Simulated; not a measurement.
# LiPt: the cost of one run

Computed with an electronic-structure code (DFT PBEsol, scalar-relativistic, unless a step's input says otherwise).

1 further run of the same task is left out (it didn't finish).

**1. The system as given**

The structure is hexagonal, space group P-6m2 (No. 187). Conventional cell: a = 2.728 Å, b = 2.728 Å, c = 4.226 Å, α = 90.00°, β = 90.00°, γ = 120.00°. Around Li (site symmetry -6m2) lie 6 Pt at 2.64 Å and 6 Li at 2.73 Å. Pt (site symmetry -6m2) is surrounded by 6 Li at 2.64 Å and 6 Pt at 2.73 Å.

Structure file:

```cif
data_structure
_symmetry_space_group_name_H-M 'P-6m2'
_symmetry_Int_Tables_number 187
_cell_length_a 2.7280
_cell_length_b 2.7280
_cell_length_c 4.2260
_cell_angle_alpha 90.000
_cell_angle_beta 90.000
_cell_angle_gamma 120.000
_cell_volume 27.24
loop_
_atom_site_label
_atom_site_type_symbol
_atom_site_symmetry_multiplicity
_atom_site_Wyckoff_symbol
_atom_site_fract_x
_atom_site_fract_y
_atom_site_fract_z
_atom_site_occupancy
Li1 Li 1 b 0.00000 0.00000 0.50000 1
Pt1 Pt 1 e 0.66667 0.33333 0.00000 1
```

The file gives the conventional cell by its symmetry; the runs use the cell typed in the input.

Atoms are numbered in the order of the input: Li1, Pt2.

**2. After the deformation**

Space group P-6m2 before, P1 after.

**3. PAW on the default files**

Input file input.yaml:

```yaml
crystal:
  lattice:
    - [2.7280011685, -0.0272800117, -0.0272800117]
    - [-1.3876257673, 2.3761583193, -0.0099851773]
    - [-0.04226, -0.04226, 4.226]
  atoms:
    - { symbol: Li, position: [0.0, 0.0, 0.5] }
    - { symbol: Pt, position: [0.6666666667, 0.3333333333, 0.0] }
kpoints:
  mp_grid: { grid: [17, 17, 10] }
scf:
  occupations: { method: fermi_dirac, width: 0.03 }
hamiltonian:
  xc: pbesol
  pseudopotentials: { kind: paw }
output:
  forces: true
  stress: true
  eigenvalues: true
  efg: { contact_densities: true }
  write_density: true
  write_potential: true
  elf: true
  volumetric_format: npy
```

On the command line:

```sh
> dft run input.yaml --threads 1 --pin off --max-ram 3072MiB --backend cpu --events-out ev --progress --plain --runs-dir out
```

Q: Estimate wall time and peak memory on 1 thread of Intel Xeon 6975P-C (Granite Rapids), shared host.

About 30 s, with a peak of 0.93 GiB.
